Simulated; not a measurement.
# VF3 (ReO3 type): how the settings move a single-point run

Question: which choices in the input matter for VF3 (ReO3 type)?

Program: an electronic-structure code. Level of theory: reference: DFT PBE, scalar-relativistic, plane waves, PAW. These are calculated values, not measurements.

1 further run of the same task is left out (it didn't finish). Runs told in other sessions of the task aren't counted.

## Step 1: Starting point

It takes space group Pm-3m (No. 221, cubic). Conventional cell: a = 3.880 Å, b = 3.880 Å, c = 3.880 Å, α = 90.00°, β = 90.00°, γ = 90.00°. V (site symmetry m-3m) has 6 F at 1.94 Å in its first shell of neighbours. Around F (site symmetry 4/mmm) lie 2 V at 1.94 Å.

Structure file:

```xyz
4
Lattice="3.8797 0.0000 0.0000 0.0000 3.8797 0.0000 0.0000 0.0000 3.8797" Properties=species:S:1:pos:R:3 pbc="T T T"
V     0.0000    0.0000    0.0000
F     1.9399    0.0000    0.0000
F     0.0000    0.0000    1.9399
F     0.0000    1.9399    0.0000
```

## Step 2: Baseline

input.yaml

```yaml
crystal:
  lattice:
    - [3.8797309945, 0.0, 0.0]
    - [0.0, 3.8797309945, 0.0]
    - [0.0, 0.0, 3.8797309945]
  atoms:
    - { symbol: V, position: [0.0, 0.0, 0.0], spin: 1.68 }
    - { symbol: F, position: [0.5, 0.0, 0.0] }
    - { symbol: F, position: [0.0, 0.0, 0.5] }
    - { symbol: F, position: [0.0, 0.5, 0.0] }
basis:
  ecutwfc: 420
  ecutrho_ratio: 4
kpoints:
  mp_grid: { grid: [8, 8, 8] }
hamiltonian:
  xc: pbe
scf:
  occupations: { method: gaussian, width: 0.05 }
output:
  forces: true
  stress: true
  eigenvalues: true
  populations: true
magnetization:
  spin_polarized: true
```

The run is started by

```
$ dft run input.yaml --threads 2 --pin off --max-ram 2662MiB --backend cpu --events-out ev --progress --plain --runs-dir out
```

From the output:

```text
[...]
Basis set: ecut = 420 eV, 1189 PW (Γ), exchange–correlation on 54×54×54 points (8 copies of the dense FFT grid, shifted against one another)
[...]
Magnetic group: BNS 221.92 (UNI 1594), of the structure as read, at distance tolerance 3.9e-5 Å
k-points: 35 of 512
[...]
SCF iter   1: F=—  HF=-5342.125315 eV  |F-HF|=—  |Δ(HF+E_count)|=         —  Δρ=9.33e-2 (↑9.33e-2 ↓4.55e-2)  dr2=1.03e1  dr2_m=5.05e-1  M=2.000 μB ∫|m|=2.103 μB  β_m=0.30  ethr=3.10e-3  ⟨swp⟩=5.8  Hψ=6442  notcnv=0
[...]
preconditioner: auto → none  [metal: Δε(μ)=0.030 eV  Ē_g=11.069 eV  σ=0.050 eV  W_gap=0.31  n_scr=18 (ndim 8)  ℏωp=24.8 eV  f_vac=0.211  D(μ)=6.50/eV (n_scr^D=80)  sad-step TF]
SCF iter   2: F=—  HF=-5341.394942 eV  |F-HF|=—  |Δ(HF+E_count)|=   7.30e-1  Δρ=4.78e-2 (↑4.78e-2 ↓1.80e-2)  dr2=2.84e0  dr2_m=1.91e-1  M=2.000 μB ∫|m|=2.076 μB  β_m=0.43  ethr=3.10e-3  ⟨swp⟩=2.9  Hψ=3788  notcnv=0  defer=36
[...]
SCF iter  11: F=—  HF=-5340.686463 eV  |F-HF|=—  |Δ(HF+E_count)|=   2.48e-7  Δρ=6.14e-6 (↑4.54e-6 ↓6.14e-6)  dr2=2.09e-8  dr2_m=2.28e-9  M=2.000 μB ∫|m|=2.049 μB  β_m=0.97  ethr=1.28e-9  ⟨swp⟩=2.5  Hψ=2554  notcnv=0  defer=39
SCF iter  12: F=-5340.686463 eV  HF=-5340.686463 eV  |F-HF|=2.00e-11  |Δ(HF+E_count)|=   2.58e-8  Δρ=2.11e-7 (↑2.11e-7 ↓1.36e-7)  dr2=3.14e-11  dr2_m=2.61e-12  M=2.000 μB ∫|m|=2.049 μB  ethr=6.15e-11  ⟨swp⟩=4.4  Hψ=5613  notcnv=0
[...]
SCF converged after 12 iterations
Magnetization: 2.0000 μB (18.0000 up, 16.0000 down)
[...]
Free energy (F): -5340.686463 eV
[...]
E sigma→0 (E₀):  -5340.684489 eV
[...]
Fermi energy:    4.501315 eV
[...]
  P = ⅓ Tr σ = 0.0031 GPa (0.031 kbar)
[...]
```

Wall time 4.4 s (2 threads of Arm Neoverse V2, shared host); peak memory 0.37 GiB.

## Step 3: Changing settings: ecutwfc 400 eV

Edit input.yaml of step 2 so:

```diff
@@ -6,3 +6,3 @@
   atoms:
-    - { symbol: V, position: [0.0, 0.0, 0.0], spin: 1.68 }
+    - { symbol: V, position: [0.0, 0.0, 0.0], spin: 2.0 }
     - { symbol: F, position: [0.5, 0.0, 0.0] }
@@ -11,3 +11,3 @@
 basis:
-  ecutwfc: 420
+  ecutwfc: "400 eV"
   ecutrho_ratio: 4
@@ -22,4 +22,6 @@
   stress: true
-  eigenvalues: true
-  populations: true
+  write_density: true
+  write_potential: true
+  elf: true
+  volumetric_format: npy
 magnetization:
```

The run is started by

```
$ dft run input.yaml --threads 2 --pin off --max-ram 2662MiB --backend cpu --events-out ev --progress --plain --runs-dir out
```

The program printed, shortened:

```text
Warning: basis.ecutwfc = 400 eV is below the records' recommended 420 eV, and the density's cutoff is lower with it unless basis.ecutrho_ratio is high enough to keep the records' density cutoff: compare with a run at a higher cutoff
Warning: basis.ecutrho_ratio = 4 (ecutrho = 1600 eV) is below the records' recommended 1680 eV
Warning: RAYON_NUM_THREADS=2 ignored (pool sized by the plan → 2); use --threads N
[...]
Pseudopotentials: kind: paw
Pseudopotential: V, paw, valence charge 13, recommended cutoff 420 eV (normal), V.paw
Pseudopotential: F, paw, valence charge 7, recommended cutoff 420 eV (normal), F.paw
Functional definition: PBE
[...]
Crystal: 4 atoms, lattice volume = 58.399 Å³
Basis set: ecut = 400 eV, 1045 PW (Γ), exchange–correlation on 54×54×54 points (8 copies of the dense FFT grid, shifted against one another)
Bands: 22, of which v1, the nominal top of the filled ones, is band 17 counted from 1 (16 counted from 0)
Symmetry: 48 space group operations
Space group: Pm-3m (ITA 221), of the structure as read, at distance tolerance 3.9e-5 Å
Magnetic group: BNS 221.92 (UNI 1594), of the structure as read, at distance tolerance 3.9e-5 Å
k-points: 35 of 512
[...]
Starting moments: Σ|m| = 2 μB on 1 of 4 sites
[...]
SCF iter   1: F=—  HF=-5342.080295 eV  |F-HF|=—  |Δ(HF+E_count)|=         —  Δρ=8.46e-2 (↑8.46e-2 ↓5.26e-2)  dr2=1.03e1  dr2_m=2.64e-1  M=2.000 μB ∫|m|=2.118 μB  β_m=0.30  ethr=3.10e-3  ⟨swp⟩=5.7  Hψ=6402  notcnv=0
[...]
SCF iter  12: F=-5340.659650 eV  HF=-5340.659650 eV  |F-HF|=7.46e-11  |Δ(HF+E_count)|=   1.85e-8  Δρ=8.00e-7 (↑4.65e-7 ↓8.00e-7)  dr2=3.17e-10  dr2_m=3.90e-11  M=2.000 μB ∫|m|=2.049 μB  ethr=4.98e-11  ⟨swp⟩=7.5  Hψ=8941  notcnv=0
[...]
SCF converged after 12 iterations
Magnetization: 2.0000 μB (18.0000 up, 16.0000 down)
Absolute magnetization: 2.0530 μB (∫|ρ↑−ρ↓|, with the PAW one-centre terms)
Spin contamination: 0.0095 ħ² per cell (⟨S²⟩ above its minimum at these occupations)
Per-site moments (μB) at R_I (Å): [(1.5212105532431208, 0.800194517615625), (0.011531679655493449, 0.800194517615625), (0.011531679655493949, 0.800194517615625), (0.011531679655493723, 0.800194517615625)]
Free energy (F): -5340.659650 eV
[...]
E sigma→0 (E₀):  -5340.657673 eV
Entropy (-TS):   -0.003953 eV (-0.988 meV/atom)
Fermi energy:    4.499745 eV
[...]
--- Forces (eV/Å), atoms counted from 1 ---
  atom   1  V     -0.00000000    -0.00000000    -0.00000000
  atom   2  F      0.00000000    -0.00000000     0.00000000
  atom   3  F      0.00000000     0.00000000    -0.00000000
  atom   4  F      0.00000000    -0.00000000    -0.00000000
[...]
--- Stress (GPa, compression-positive) ---
       -0.007172       0.000000       0.000000
        0.000000      -0.007172       0.000000
        0.000000       0.000000      -0.007172
  P = ⅓ Tr σ = -0.0072 GPa (-0.072 kbar)
--- Band table (eV; the first three rows and the last of 70) ---
  k-point 0 ↑: bands = ["-61.6118", "-35.4475", "-35.4475", "-35.4475", "-20.2452", "-19.7116", "-19.7116", "-2.2317", "-2.2317", "-2.2317", "-0.3718", "-0.3718", "-0.3718", "-0.3379", "-0.3379", "-0.3379", "3.4072", "3.4072", "3.4072", "5.3534", "5.3534", "8.4129"]
[...]
```

Run time: 3.9 s. Hardware: 2 threads of Arm Neoverse V2, shared host; peak memory 0.36 GiB.

Changing the cutoff moves the energy by +6.7 meV/atom. The lower cutoff gives the higher energy: the smaller basis describes the state less well. The log warns that the cutoff is under what these potentials recommend, so the shift is basis error.

## Step 4: Changed: occupations.method methfessel_paxton, occupations.width 0.3

Edit input.yaml of step 2 so:

```diff
@@ -6,3 +6,3 @@
   atoms:
-    - { symbol: V, position: [0.0, 0.0, 0.0], spin: 1.68 }
+    - { symbol: V, position: [0.0, 0.0, 0.0], spin: 2.0 }
     - { symbol: F, position: [0.5, 0.0, 0.0] }
@@ -18,3 +18,3 @@
 scf:
-  occupations: { method: gaussian, width: 0.05 }
+  occupations: { method: methfessel_paxton, width: 0.3 }
 output:
@@ -22,4 +22,2 @@
   stress: true
-  eigenvalues: true
-  populations: true
 magnetization:
```

The run is started by

```
$ dft run input.yaml --threads 2 --pin off --max-ram 2662MiB --backend cpu --events-out ev --progress --plain --runs-dir out
```

The program printed, shortened:

```text
Warning: RAYON_NUM_THREADS=2 ignored (pool sized by the plan → 2); use --threads N
[...]
[... 4 set-up lines as earlier in the session ...]
[...]
Crystal: 4 atoms, lattice volume = 58.399 Å³
Basis set: ecut = 420 eV, 1189 PW (Γ), exchange–correlation on 54×54×54 points (8 copies of the dense FFT grid, shifted against one another)
Bands: 22, of which v1, the nominal top of the filled ones, is band 17 counted from 1 (16 counted from 0)
[... 2 set-up lines as earlier in the session ...]
Magnetic group: BNS 221.92 (UNI 1594), of the structure as read, at distance tolerance 3.9e-5 Å
k-points: 35 of 512
[...]
Starting moments: Σ|m| = 2 μB on 1 of 4 sites
[...]
SCF converged after 14 iterations
Magnetization: 2.0000 μB (18.0000 up, 16.0000 down)
Absolute magnetization: 2.0530 μB (∫|ρ↑−ρ↓|, with the PAW one-centre terms)
Spin contamination: 0.0097 ħ² per cell (⟨S²⟩ above its minimum at these occupations)
Per-site moments (μB) at R_I (Å): [(1.5220563457261769, 0.800194517615625), (0.01119910201187353, 0.800194517615625), (0.011199102011873933, 0.800194517615625), (0.011199102011873957, 0.800194517615625)]
Free energy (F): -5340.689776 eV
[...]
E sigma→0 (E₀):  -5340.684944 eV
Entropy (-TS):   -0.019328 eV (-4.832 meV/atom)
Fermi energy:    4.500876 eV
[...]
--- Forces (eV/Å), atoms counted from 1 ---
  atom   1  V     -0.00000000    -0.00000000     0.00000000
  atom   2  F     -0.00000000    -0.00000000     0.00000000
  atom   3  F      0.00000000     0.00000000     0.00000000
  atom   4  F      0.00000000     0.00000000     0.00000000
[...]
--- Stress (GPa, compression-positive) ---
        0.055028       0.000000       0.000000
        0.000000       0.055028       0.000000
       -0.000000       0.000000       0.055028
  P = ⅓ Tr σ = 0.0550 GPa (0.550 kbar)
```

It took 3.7 s on 2 threads of Arm Neoverse V2, shared host; peak memory 0.36 GiB.

Changing the smearing hardly moves the energy: -0.1 meV/atom.

## Step 5: Changed: mixing.algorithm msr1, mixing.beta 0.05, mixing.ndim 8

Edit input.yaml of step 2 so:

```diff
@@ -6,3 +6,3 @@
   atoms:
-    - { symbol: V, position: [0.0, 0.0, 0.0], spin: 1.68 }
+    - { symbol: V, position: [0.0, 0.0, 0.0], spin: 2.0 }
     - { symbol: F, position: [0.5, 0.0, 0.0] }
@@ -19,2 +19,3 @@
   occupations: { method: gaussian, width: 0.05 }
+  mixing: { algorithm: msr1, beta: 0.05, ndim: 8 }
 output:
@@ -22,4 +23,6 @@
   stress: true
-  eigenvalues: true
-  populations: true
+  write_density: true
+  write_potential: true
+  elf: true
+  volumetric_format: npy
 magnetization:
```

The run is started by

```
$ dft run input.yaml --threads 2 --pin off --max-ram 2662MiB --backend cpu --events-out ev --progress --plain --runs-dir out
```

The program printed, shortened:

```text
Warning: RAYON_NUM_THREADS=2 ignored (pool sized by the plan → 2); use --threads N
[...]
[... 4 set-up lines as earlier in the session ...]
[...]
Crystal: 4 atoms, lattice volume = 58.399 Å³
Basis set: ecut = 420 eV, 1189 PW (Γ), exchange–correlation on 54×54×54 points (8 copies of the dense FFT grid, shifted against one another)
Bands: 22, of which v1, the nominal top of the filled ones, is band 17 counted from 1 (16 counted from 0)
[... 2 set-up lines as earlier in the session ...]
Magnetic group: BNS 221.92 (UNI 1594), of the structure as read, at distance tolerance 3.9e-5 Å
k-points: 35 of 512
[...]
Starting moments: Σ|m| = 2 μB on 1 of 4 sites
[...]
Absolute magnetization: 2.0530 μB (∫|ρ↑−ρ↓|, with the PAW one-centre terms)
Spin contamination: 0.0095 ħ² per cell (⟨S²⟩ above its minimum at these occupations)
Per-site moments (μB) at R_I (Å): [(1.5210865696569287, 0.800194517615625), (0.01154071780774838, 0.800194517615625), (0.011540717807747703, 0.800194517615625), (0.011540717807747725, 0.800194517615625)]
Free energy (F): -5340.686463 eV
[...]
E sigma→0 (E₀):  -5340.684489 eV
Entropy (-TS):   -0.003949 eV (-0.987 meV/atom)
Fermi energy:    4.501323 eV
[...]
--- Forces (eV/Å), atoms counted from 1 ---
  atom   1  V     -0.00000000     0.00000000     0.00000000
  atom   2  F      0.00000000    -0.00000000    -0.00000000
  atom   3  F      0.00000000     0.00000000    -0.00000000
  atom   4  F      0.00000000    -0.00000000    -0.00000000
[...]
--- Stress (GPa, compression-positive) ---
        0.003169       0.000000       0.000000
       -0.000000       0.003169       0.000000
        0.000000       0.000000       0.003169
  P = ⅓ Tr σ = 0.0032 GPa (0.032 kbar)
--- Band table (eV; the first three rows and the last of 70) ---
[... band rows left out ...]
[...]
```

It took 4.2 s on 2 threads of Arm Neoverse V2, shared host; peak memory 0.37 GiB.

Energy and cycle count are those of the reference, so the change (mixing) left the result and the number of cycles as they were.

## Step 6: Side by side

| run | ending | energy change | pressure (GPa) | gap (eV) | abs. moment (μB) | force (eV/Å) | cycles | time |
| --- | --- | --- | --- | --- | --- | --- | --- | --- |
| reference | converged | 0 | 0.0 | 0.00 | 2.05 | 0.00 | 12 | 4.4 s |
| 1: ecutwfc 400 eV | converged | +6.7 meV/atom | 0.0 | 0.00 | 2.05 | 0.00 | 12 | 3.9 s |
| 2: occupations.method methfessel_paxton, occupations.width 0.3 | converged | -0.1 meV/atom (σ→0) | 0.1 | 0.00 | 2.05 | 0.00 | 14 | 3.7 s |
| 3: mixing.algorithm msr1, mixing.beta 0.05, mixing.ndim 8 | converged | 0.0 meV/atom | 0.0 | 0.00 | 2.05 | 0.00 | 12 | 4.2 s |

Times don't compare one to one where runs were asked for different outputs or read a saved state (see the inputs); cycles may leave out searches for a lower state.

Residual by cycle in the longest SCF loop of each run; runs are numbered as in the table. The quantity is the density residual dr2, in eV.

| cycle | reference | run 1 | run 2 | run 3 |
| --- | --- | --- | --- | --- |
| 1 | 10.3 | 10.3 | 10.5 | 10.3 |
| 2 | 2.84 | 2.84 | 2.84 | 8.63 |
| 3 | 0.144 | 0.143 | 0.146 | 0.372 |
| 5 | 0.00423 | 0.00441 | 0.00483 | 0.0179 |
| 6 | 0.00273 | 0.00232 | 0.00247 | 8.8e-4 |
| 7 | 4.0e-4 | 3.0e-4 | 3.5e-4 | 3.0e-4 |
| 8 | 1.1e-5 | 8.1e-6 | 9.7e-6 | 1.9e-5 |
| 9 | 5.1e-7 | 5.5e-7 | 1.6e-5 | 5.7e-7 |
| 10 | 4.4e-7 | 4.7e-7 | 1.0e-5 | 3.6e-7 |
| 12 | 3.1e-11 | 3.2e-10 | 2.0e-6 | 4.0e-11 |
| 13 | - | - | 8.0e-8 | - |
| 14 | - | - | 2.1e-9 | - |

Run 1 ran under the cutoff that the potentials recommend, as the log warns, so basis error is mixed into its values.
